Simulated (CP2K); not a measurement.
# C2H5FSb (SMILES [CH2][Sb]([CH3])[F]): GFN2-xTB

What is the energy difference between two shapes of C2H5FSb at GFN2-xTB? 

The results are computed with CP2K 2026.2.

### 1 The system as given

The species is C2H5FSb (9 atoms), meant as a doublet with charge 0. As SMILES, `[CH2][Sb]([CH3])[F]`. Geometry: a GFN2-xTB relaxation, a rough one for these elements and not checked as a minimum. This is one conformer, not always the lowest.

Bond lengths: C1–Sb2 2.082 Å, Sb2–C3 2.179 Å, Sb2–F4 2.018 Å, C1–H5 1.077 Å, C1–H6 1.077 Å, C3–H7 1.082 Å, C3–H8 1.082 Å, C3–H9 1.082 Å. Some angles: C1–Sb2–C3 95.6°, C1–Sb2–F4 91.3°, C3–Sb2–F4 91.1°, Sb2–C1–H5 117.4°, Sb2–C1–H6 118.7°, Sb2–C3–H7 107.0°, Sb2–C3–H8 109.8°, Sb2–C3–H9 108.7°, H5–C1–H6 115.1°, H7–C3–H8 110.4°.

### 2 Energy and forces at GFN2-xTB

molecule.xyz reads:

```xyz
9

C     -0.633650     1.501460    -0.575410
Sb     0.770950     0.019310    -0.981160
C      0.601000    -0.970840     0.952900
F     -0.651960    -1.179240    -1.762210
H     -1.492560     1.560500    -1.222230
H     -0.290800     2.444940    -0.184260
H     -0.426690    -1.292390     1.054610
H      1.267740    -1.821900     0.988600
H      0.855980    -0.261840     1.729150
```

qs.inp reads:

```
&GLOBAL
  PROJECT qs
  RUN_TYPE ENERGY_FORCE
  PRINT_LEVEL MEDIUM
&END

&FORCE_EVAL
  METHOD Quickstep
  &DFT
    MULTIPLICITY 2
    UKS T
    &QS
      METHOD XTB
      EPS_DEFAULT 1.0E-10
      &XTB
        GFN_TYPE TBLITE
        &TBLITE
          METHOD GFN2
        &END
        CHECK_ATOMIC_CHARGES F
      &END
    &END
    &POISSON
      PERIODIC NONE
      POISSON_SOLVER ANALYTIC
    &END
    &SCF
      SCF_GUESS ATOMIC
      EPS_SCF 1.0E-06
      MAX_SCF 150
      ADDED_MOS 2
      &DIAGONALIZATION
        ALGORITHM STANDARD
      &END
      &MIXING
        METHOD DIRECT_P_MIXING
        ALPHA 0.4
      &END
      &SMEAR ON
        METHOD FERMI_DIRAC
        ELECTRONIC_TEMPERATURE [K] 300
      &END
    &END
    # extra output
    &PRINT
      &MOMENTS
        PERIODIC F
        REFERENCE COM
        MAX_MOMENT 1
      &END
      &MO ON
        ENERGIES T
        OCCUPATION_NUMBERS T
        NDIGITS 6
        &EACH
          QS_SCF 0
        &END
        ADD_LAST NUMERIC
      &END
      &HIRSHFELD OFF
      &END
    &END
  &END
  # structure
  &SUBSYS
    # box in angstrom
    &CELL
      ABC 14.8 16.3 15.5
      PERIODIC NONE
    &END
    &TOPOLOGY
      COORD_FILE_NAME molecule.xyz
      COORD_FILE_FORMAT XYZ
      &CENTER_COORDINATES
      &END
    &END
  &END
  # extra output
  &PRINT
    &FORCES ON
    &END
  &END
&END
```

Command:

```sh
$ OMP_NUM_THREADS=1 cp2k.psmp qs.inp > qs.out
```

The log of the run:

```text
CP2K| version string:                                       CP2K version 2026.2
[...]
 GLOBAL| Method name                                                        CP2K
[...]
 GLOBAL| Run type                                                   ENERGY_FORCE
[...]
                             - Atoms:                                          9
[...]
                             - Spherical basis functions:                     26
[...]
 Number of electrons:                                                         13
[...]
  *** SCF run converged in    18 steps ***
[...]
  Fermi energy:                                                -0.34550799210543
[...]
 TB_DIPOLE| Moment [Debye]          2.21808023       1.75122455       1.25089657
 TB_DIPOLE| Derivative [a.u.]       0.00000000       0.00000000       0.00000000
[...]
 ENERGY| Total FORCE_EVAL ( QS ) energy [hartree]            -13.729547878406771
 FORCES| Atomic forces [hartree/bohr]
 FORCES|   Atom     x               y               z               |f|
 FORCES|      1 -2.00803108E-03  4.51469609E-03 -1.61975387E-03   5.19983387E-03
 FORCES|      2  4.38911680E-03 -4.33623626E-03 -4.94305373E-05   6.17006763E-03
 FORCES|      3 -4.15520584E-04  1.16546345E-03 -1.55620715E-03   1.98815068E-03
 FORCES|      4 -4.03517911E-04  5.65382632E-05  7.19751490E-05   4.13767691E-04
 FORCES|      5 -9.36516092E-04 -6.76246506E-04  1.13556625E-03   1.61984025E-03
 FORCES|      6 -5.06748123E-04 -3.57264380E-04  1.22933452E-03   1.37684235E-03
 FORCES|      7 -8.47800318E-05 -1.95456052E-04  2.83499360E-04   3.54630243E-04
 FORCES|      8 -7.56671323E-05 -5.95709046E-05  1.09356227E-04   1.45715449E-04
 FORCES|      9  4.16641568E-05 -1.11923704E-04  3.95660057E-04   4.13291299E-04
 FORCES| Sum    -2.13642038E-16 -1.05709712E-17  4.75964754E-17
 FORCES| Total atomic force                                       2.19134868E-16
[...]
```

It took 0.5 s on 1 thread of Arm Neoverse N1, shared host; peak memory 0.14 GiB.

### 3 The distorted shape

molecule.xyz reads:

```xyz
9

C     -0.605855     1.434190    -0.535001
Sb     0.722510     0.093612    -0.932424
C      0.615779    -0.937237     1.067562
F     -0.651021    -1.062079    -1.755945
H     -1.374425     1.518053    -1.283035
H     -0.384848     2.572866    -0.245077
H     -0.450407    -1.287352     0.973829
H      1.243639    -1.944969     1.012996
H      0.822341    -0.203519     1.738300
```

job.inp reads:

```
&FORCE_EVAL
   METHOD Quickstep
   &DFT
      MULTIPLICITY 2
      UKS T
      &QS
         METHOD XTB
         EPS_DEFAULT 1.0E-10
         &XTB
            GFN_TYPE TBLITE
            &TBLITE
               METHOD GFN2
            &END TBLITE
            CHECK_ATOMIC_CHARGES F
         &END XTB
      &END QS
      &POISSON
         PERIODIC NONE
         POISSON_SOLVER ANALYTIC
      &END POISSON
      &SCF
         SCF_GUESS ATOMIC
         EPS_SCF 1.0E-06
         MAX_SCF 150
         ADDED_MOS 2
         &DIAGONALIZATION
            ALGORITHM STANDARD
         &END DIAGONALIZATION
         &MIXING
            METHOD DIRECT_P_MIXING
            ALPHA 0.4
         &END MIXING
         &SMEAR ON
            METHOD FERMI_DIRAC
            ELECTRONIC_TEMPERATURE [K] 300
         &END SMEAR
      &END SCF
      &PRINT
         &MOMENTS
            PERIODIC F
            REFERENCE COM
            MAX_MOMENT 1
         &END MOMENTS
         &MO ON
            ENERGIES T
            OCCUPATION_NUMBERS T
            NDIGITS 6
            &EACH
               QS_SCF 0
            &END EACH
            ADD_LAST NUMERIC
         &END MO
         &HIRSHFELD OFF
         &END HIRSHFELD
      &END PRINT
   &END DFT
   &SUBSYS
      &CELL
         ABC 14.6 16.5 15.5
         PERIODIC NONE
      &END CELL
      &TOPOLOGY
         COORD_FILE_NAME molecule.xyz
         COORD_FILE_FORMAT XYZ
         &CENTER_COORDINATES
         &END CENTER_COORDINATES
      &END TOPOLOGY
   &END SUBSYS
   &PRINT
      &FORCES ON
      &END FORCES
   &END PRINT
&END FORCE_EVAL

&GLOBAL
   PROJECT_NAME job
   RUN_TYPE ENERGY_FORCE
   PRINT_LEVEL MEDIUM
&END GLOBAL
```

Command:

```sh
$ OMP_NUM_THREADS=1 cp2k.psmp job.inp > job.out
```

The log of the run:

```text
CP2K| version string:                                       CP2K version 2026.2
[...]
 GLOBAL| Method name                                                        CP2K
[...]
 GLOBAL| Run type                                                   ENERGY_FORCE
[...]
                             - Atoms:                                          9
[...]
                             - Spherical basis functions:                     26
[...]
 Number of electrons:                                                         13
[...]
  *** SCF run converged in    19 steps ***
[...]
  Fermi energy:                                                -0.34393136751058
[...]
 TB_DIPOLE| Moment [Debye]          2.13352982       1.48114963       1.43129793
 TB_DIPOLE| Derivative [a.u.]       0.00000000       0.00000000       0.00000000
[...]
 ENERGY| Total FORCE_EVAL ( QS ) energy [hartree]            -13.694941080685101
 FORCES| Atomic forces [hartree/bohr]
 FORCES|   Atom     x               y               z               |f|
 FORCES|      1 -4.05087831E-02  1.01558062E-01  1.71835259E-02   1.10680961E-01
 FORCES|      2  5.99820324E-02 -4.48817431E-02 -9.96967688E-04   7.49213523E-02
 FORCES|      3 -1.62536133E-02 -7.87863895E-02 -6.64105605E-02   1.04316047E-01
 FORCES|      4 -6.08550118E-03 -5.69163037E-03 -2.30360638E-03   8.64491661E-03
 FORCES|      5 -8.33110446E-03 -5.22777170E-03 -1.31688417E-03   9.92325967E-03
 FORCES|      6 -1.34822575E-03 -4.90547287E-02 -5.23269531E-03   4.93514460E-02
 FORCES|      7  1.98063087E-02  1.16228274E-02  1.27400303E-02   2.62619183E-02
 FORCES|      8 -1.77890882E-02  4.75959486E-02  9.49607434E-03   5.16914056E-02
 FORCES|      9  1.05279749E-02  2.28654250E-02  3.68410836E-02   4.46198538E-02
 FORCES| Sum     5.20417043E-18 -7.63278329E-17  1.04083409E-16
 FORCES| Total atomic force                                       1.29175762E-16
[...]
```

It took 0.5 s on 1 thread of Arm Neoverse N1, shared host; peak memory 0.14 GiB.

### 4 What came out

At GFN2-xTB:

| quantity | value |
| --- | --- |
| first shape: total energy | -13.72955 Eh |
| first shape: dipole moment (from atomic charges alone) | 3.09 D |
| first shape: HOMO energy (highest over α and β) | -9.89 eV |
| first shape: LUMO energy (lowest over α and β) | -8.91 eV |
| first shape: largest force on an atom | 0.317 eV/Å |
| distorted shape: total energy | -13.69494 Eh |
| distorted shape: dipole moment (from atomic charges alone) | 2.97 D |
| distorted shape: HOMO energy (highest over α and β) | -9.72 eV |
| distorted shape: LUMO energy (lowest over α and β) | -9.00 eV |
| distorted shape: largest force on an atom | 5.691 eV/Å |
| energy change with the atoms displaced | 0.942 eV |

With the atoms displaced the energy rises by 0.94 eV (21.7 kcal/mol). The first shape isn't relaxed at this level, so the change isn't measured from a minimum. The largest force (first shape) is 0.32 eV/Å: the shape isn't a stationary point for this species at this level. The dipole (first shape) comes from point charges on the atoms alone, without atomic dipoles, so it is partial. The dipole (distorted shape) comes from point charges on the atoms alone, without atomic dipoles, so it is partial.
